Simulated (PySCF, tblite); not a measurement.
**C₄H₃BNO₄−: geometry, infrared bands and NMR shifts**

What infrared bands and NMR shifts should C₄H₃BNO₄− (`C[B-]1(C#N)OC(=O)C(=O)O1`) show?

The runs use tblite 0.8.0 and PySCF 2.14.0, with density-fitted response routines of our own; the level of theory stands in each step. All values are computed, except where a source is named. Atoms count from 0, in the outputs and in this text.

## Step 1: Starting geometry

13 atoms, charge -1, multiplicity 1; geometry from: force field or distance geometry start.

Bonds of the start (Å): C0–B1 1.60, B1–C2 1.53, C2–N3 1.17, B1–O4 1.52, O4–C5 1.38, C5–O6 1.26, C5–C7 1.43, C7–O8 1.26, C7–O9 1.39, O9–B1 1.50, C0–H10 1.10, C0–H11 1.12, C0–H12 1.13.

## Step 2: Optimising the geometry with GFN2-xTB

What the job is given:

```
{"job": {"kind": "relax", "xc": "GFN2-xTB", "basis": "xTB"}, "charge": -1, "multiplicity": 1}
C     -1.510400    -0.759800     0.506100
B     -0.427600     0.295500    -0.021700
C     -1.059000     1.662700    -0.305300
N     -1.551300     2.701900    -0.539000
O      0.680300     0.441400     1.012100
C      1.857100     0.038200     0.403900
O      2.982400     0.040800     0.977900
C      1.618100    -0.366700    -0.946200
O      2.480400    -0.795400    -1.762500
O      0.262300    -0.238200    -1.241100
H     -1.036200    -1.735400     0.711000
H     -2.306900    -0.902600    -0.264200
H     -1.993500    -0.382000     1.451300
```

Run with:

```bash
$ OMP_NUM_THREADS=1 python probes_run.py task.json out
```

One launch serves the whole session: the jobs run in the order shown.

What it wrote:

```text
step      E/eV     max force
  0    -837.98104    4.949
  1    -838.14158   11.292
  2    -838.33425    6.265
  3    -838.52941    2.865
  4    -838.65507    0.576
  5    -838.66467    0.290
  6    -838.66968    0.222
  7    -838.67824    0.186
  8    -838.68033    0.143
  9    -838.68185    0.074
 10    -838.68226    0.048
 11    -838.68254    0.041
 12    -838.68264    0.037
 13    -838.68270    0.026
 14    -838.68274    0.020
 15    -838.68280    0.019
 16    -838.68283    0.013
 17    -838.68285    0.010
```

Relaxation path:

```tsv
step	energy from step 0 (eV)	largest force (eV/Å)
0	0.0000	4.9488
1	-0.1605	11.2924
2	-0.3532	6.2649
3	-0.5484	2.8654
4	-0.6740	0.5756
5	-0.6836	0.2899
6	-0.6886	0.2223
7	-0.6972	0.1859
8	-0.6993	0.1433
9	-0.7008	0.0743
10	-0.7012	0.0482
11	-0.7015	0.0412
12	-0.7016	0.0367
13	-0.7017	0.0260
14	-0.7017	0.0196
15	-0.7018	0.0192
16	-0.7018	0.0133
17	-0.7018	0.0097
```

Distances of close pairs at the start and the end, largest changes first:

```tsv
bond	before (Å)	after (Å)	change (Å)
C5–C7	1.430	1.543	+0.113
C7–O9	1.393	1.302	-0.092
O4–C5	1.385	1.302	-0.083
C5–O6	1.263	1.213	-0.050
C7–O8	1.262	1.213	-0.049
C0–H12	1.127	1.088	-0.039
B1–C2	1.532	1.569	+0.036
C0–B1	1.601	1.633	+0.031
```

The next job starts from the end point, and lists it.

## Step 3: Vibrational analysis with GFN2-xTB

What the job is given:

```
{"job": {"kind": "ir", "xc": "GFN2-xTB", "basis": "xTB"}, "charge": -1, "multiplicity": 1}
C     -1.520014    -0.770347     0.512130
B     -0.397486     0.291361    -0.016309
C     -1.041299     1.688837    -0.321814
N     -1.551631     2.696551    -0.534508
O      0.734844     0.447260     0.982902
C      1.861137     0.063366     0.455385
O      2.936075     0.053411     1.017465
C      1.593197    -0.377718    -0.998811
O      2.420484    -0.796035    -1.781113
O      0.324257    -0.228189    -1.247042
H     -1.073922    -1.740369     0.721811
H     -2.299084    -0.914137    -0.233271
H     -1.990947    -0.413503     1.425446
```

What it wrote:

```text
mode    cm-1     km/mol
  1      66.9      4.71
  2      86.7      2.86
  3     118.1      0.17
  4     140.9      1.09
  5     158.1      4.97
  6     262.1      0.00
  7     318.9      7.51
  8     342.9      0.79
  9     423.2      4.26
 10     423.8     13.36
 11     441.3     63.09
 12     533.7      2.04
 13     572.8      1.55
 14     612.2      8.58
 15     669.7      0.17
 16     775.6      7.75
 17     781.4    108.23
 18     786.0      7.07
 19     866.8      0.64
 20     915.7    112.83
 21     969.7    114.18
 22    1039.0    117.78
 23    1209.4    120.41
 24    1298.7    262.07
 25    1368.9      1.56
 26    1510.8      0.01
 27    1513.1      0.07
 28    1726.6    192.66
 29    1785.1   1080.77
 30    2352.4    109.35
 31    3018.3     70.08
 32    3023.1     72.50
 33    3030.1     33.35
```

The strongest bands and the atoms that carry them (share of the mass-weighted mode):

```tsv
cm⁻¹	km/mol	atoms
916	112.8	H12 25 %, H11 24 %, B1 24 %, C0 16 %
970	114.2	B1 72 %, C0 15 %
1039	117.8	B1 63 %, H10 14 %
1209	120.4	C7 24 %, C5 24 %, O9 21 %, O4 21 %
1299	262.1	C5 30 %, C7 30 %, O4 18 %, O9 18 %
1727	192.7	C5 33 %, C7 33 %, O6 17 %, O8 17 %
1785	1080.8	C7 33 %, C5 33 %, O8 17 %, O6 16 %
2352	109.3	C2 58 %, N3 42 %
```

## Step 4: NMR shieldings: PBE0/pcSseg-1

Same as in step 3 but for these lines:

```diff
@@ -1,2 +1,2 @@
-{"job": {"kind": "ir", "xc": "GFN2-xTB", "basis": "xTB"}, "charge": -1, "multiplicity": 1}
+{"job": {"kind": "nmr", "xc": "PBE0", "basis": "pcSseg-1"}, "charge": -1, "multiplicity": 1}
 C     -1.520014    -0.770347     0.512130
```

With the program's defaults for keys left out, this is: GIAO PBE0/pcSseg-1 NMR shielding, non-relativistic, gas phase.

What it wrote:

```text
coarse grid: 12696 points
cycle   1  E = -533.8663790467  dE =  1.850e+00  |g| = 1.344e+00  |ddm| = 3.481e+00
cycle   2  E = -532.9631461405  dE =  9.032e-01  |g| = 2.627e+00  |ddm| = 2.739e+00
cycle   3  E = -534.1616577995  dE = -1.199e+00  |g| = 4.483e-01  |ddm| = 2.001e+00
cycle   4  E = -534.1967792382  dE = -3.512e-02  |g| = 1.743e-01  |ddm| = 4.416e-01
cycle   5  E = -534.2019204539  dE = -5.141e-03  |g| = 4.558e-02  |ddm| = 1.238e-01
cycle   6  E = -534.2022406633  dE = -3.202e-04  |g| = 2.375e-02  |ddm| = 3.632e-02
cycle   7  E = -534.2023555137  dE = -1.149e-04  |g| = 5.476e-03  |ddm| = 1.489e-02
cycle   8  E = -534.2023613384  dE = -5.825e-06  |g| = 1.281e-03  |ddm| = 4.156e-03
final grid: 127984 points
cycle   9  E = -534.2976479750  dE = -2.373e-05  |g| = 1.569e-02  |ddm| = 2.520e-02
cycle  10  E = -534.2975725180  dE =  7.546e-05  |g| = 2.587e-02  |ddm| = 2.580e-02
cycle  11  E = -534.2976884265  dE = -1.159e-04  |g| = 3.852e-03  |ddm| = 1.729e-02
cycle  12  E = -534.2976911732  dE = -2.747e-06  |g| = 6.408e-04  |ddm| = 2.719e-03
cycle  13  E = -534.2976912456  dE = -7.238e-08  |g| = 1.983e-04  |ddm| = 5.601e-04
cycle  14  E = -534.2976912521  dE = -6.488e-09  |g| = 1.210e-04  |ddm| = 1.808e-04
cycle  15  E = -534.2976912551  dE = -2.960e-09  |g| = 2.352e-05  |ddm| = 7.720e-05
cycle  16  E = -534.2976912552  dE = -1.157e-10  |g| = 5.582e-06  |ddm| = 1.857e-05
converged SCF energy = -534.2976912552

GIAO shielding tensors (ppm)
atom      isotropic    diamagn.    paramagn.     s11        s22        s33       span
  0 C      176.372     252.144     -75.772    167.710    172.049    189.357     21.647
  1 B      104.071     182.719     -78.647     91.484    107.225    113.504     22.019
  2 C       50.586     261.082    -210.496    -72.637    -66.907    291.301    363.938
  3 N      -47.376     341.470    -388.846   -223.120   -204.837    285.828    508.948
  4 O       83.724     400.856    -317.132   -151.166    159.248    243.090    394.256
  5 C       19.432     248.793    -229.362    -68.448     62.404     64.339    132.787
  6 O      -65.263     397.315    -462.578   -305.852   -222.609    332.673    638.525
  7 C       19.443     248.796    -229.352    -68.442     62.448     64.324    132.766
  8 O      -65.251     397.309    -462.560   -305.897   -222.552    332.697    638.594
  9 O       83.702     400.853    -317.151   -151.148    159.149    243.107    394.255
 10 H       32.338      32.013       0.324     28.847     30.405     37.761      8.914
 11 H       31.744      30.871       0.873     28.644     29.435     37.153      8.509
 12 H       31.744      30.873       0.871     28.645     29.433     37.154      8.509
```

Run time: 48 s. Hardware: 1 thread of Arm Neoverse N1, shared host; peak memory 0.81 GiB.

The references, computed at this level on geometries of the same kind, shield at (ppm): ¹H TMS 31.72, ¹³C TMS 186.9, ¹⁵N NH3 267.7, ¹⁷O H2O 336.1, ¹¹B BF3·OEt2 100.1. Their shielding less the atom's gives the shift. The references are single molecules in the gas phase, so shifts against H2O, NH3 or PH3 are not on the usual liquid scales. Atoms listed in one row are averaged.

```tsv
atoms	environment	σ (ppm)	δ (ppm)
C5, C7	carbonyl carbon	19.4	167.5
C2	nitrile carbon	50.6	136.3
C0	methyl carbon bonded to B	176.4	10.6
H10, H11, H12	hydrogen on a methyl carbon bonded to B	31.94	-0.22
B1	boron bonded to 2 C, 2 O, in a 5-membered ring	104.1	-4.0
N3	nitrile nitrogen	-47.4	315.1
O6, O8	carbonyl oxygen	-65.3	401.3
O4, O9	oxygen bonded to C, B, in a 5-membered ring	83.7	252.4
```

The run also stored atomic charges by several schemes (e):

```tsv
atoms	Mulliken	IAO	Hirshfeld	ESP fit
C0	-0.51	-0.57	-0.22	-0.64
B1	0.70	0.30	0.14	0.73
C2	-0.11	0.04	-0.02	0.13
N3	-0.32	-0.31	-0.29	-0.51
O4, O9	-0.47	-0.40	-0.18	-0.54
C5, C7	0.37	0.45	0.16	0.58
O6, O8	-0.42	-0.48	-0.32	-0.57
```

Mayer bond orders: C0–B1 0.96, B1–C2 0.82, C2–N3 2.98, B1–O4 0.78, O4–C5 1.18, C5–O6 1.98, C5–C7 0.95, C7–O8 1.98, C7–O9 1.18, O9–B1 0.78.

Ring of atoms B1, O4, C5, C7, O9: NICS(0) -2.5, NICS(1) -2.7, NICS(1)zz -3.6 ppm.

## Step 5: Outcome

| quantity | value |
| --- | --- |
| strongest single infrared mode (GFN2-xTB) | 1785 cm⁻¹, 1081 km/mol |
| zero-point energy (GFN2-xTB) | 47.4 kcal/mol |
| ¹³C shifts against TMS (PBE0/pcSseg-1) | 167.5, 136.3, 10.6 ppm |
| ¹H shifts against TMS (PBE0/pcSseg-1) | -0.22 ppm |
| ¹¹B shifts against BF3·OEt2 (PBE0/pcSseg-1) | -4.0 ppm |
| ¹⁵N shifts against NH3 (PBE0/pcSseg-1) | 315.1 ppm |
| ¹⁷O shifts against H2O (PBE0/pcSseg-1) | 401.3, 252.4 ppm |

Relaxing lowered the energy by 0.702 eV in 17 steps; the bonded pair that moved most is C5–C7, from 1.430 to 1.543 Å. All 33 modes are real, so the xTB geometry is a minimum. The strongest single mode, at 1785 cm⁻¹, is carried by C7, C5, O8, O6. Unscaled tight-binding wavenumbers are off by several per cent, some by more. Its intensities can rank the bands wrongly. At PBE0/pcSseg-1: The widest tensor belongs to O6, O8: span 639 ppm, with a paramagnetic part of -463 ppm.
